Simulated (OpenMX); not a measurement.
# CuF in OpenMX: the effect of biaxial strain

Crystal: CuF.

```
Cu F
1.0
     2.37217    0.00000    0.00000
     0.00000    2.37217    0.00000
     0.00000    0.00000    3.41650
Cu F
1 1
Direct
  0.00000 0.00000 0.00000
  0.50000 0.50000 0.50000
```

The cell was built by a generator and needn't be a form met in nature.

Alike in all runs:

* Program: OpenMX 3.8.5
* Task: band structure
* Functional: PBE
* Potentials or basis: OpenMX 2013 PBE set, Cu6.0H-s3p2d2, F6.0-s2p2d1, grid cutoff 500 Ry
* k mesh: 9 × 9 × 7
* Occupations: fermi-dirac, width 0.05 eV
* Spin: no spin polarisation

```tsv
biaxial strain	pressure (GPa)
-4 %	19.3
-2 %	12.1
0 %	6.3
2 %	1.7
4 %	?
```

Problem. What does the run with biaxial strain 4 % give?

Solution. Pressure -2.1 GPa.

Worked out: A parabola through the other rows of the pressure, of slope -1.31 GPa per % there, extrapolates to -1.6 GPa, against the run's -2.1.

Caveats: the basis of atomic orbitals isn't converged, which shifts pressures, moduli and gaps; the run has no spin polarisation.

Run times: 5 timed runs behind this (PBE band structure; inputs of 2 atoms) took 67 to 85 s of wall time each (median 70 s), on one thread of Arm Neoverse V1. Launch command: `openmx CuF.dat -nt 1 > CuF.std`. The hosts were shared with other jobs.
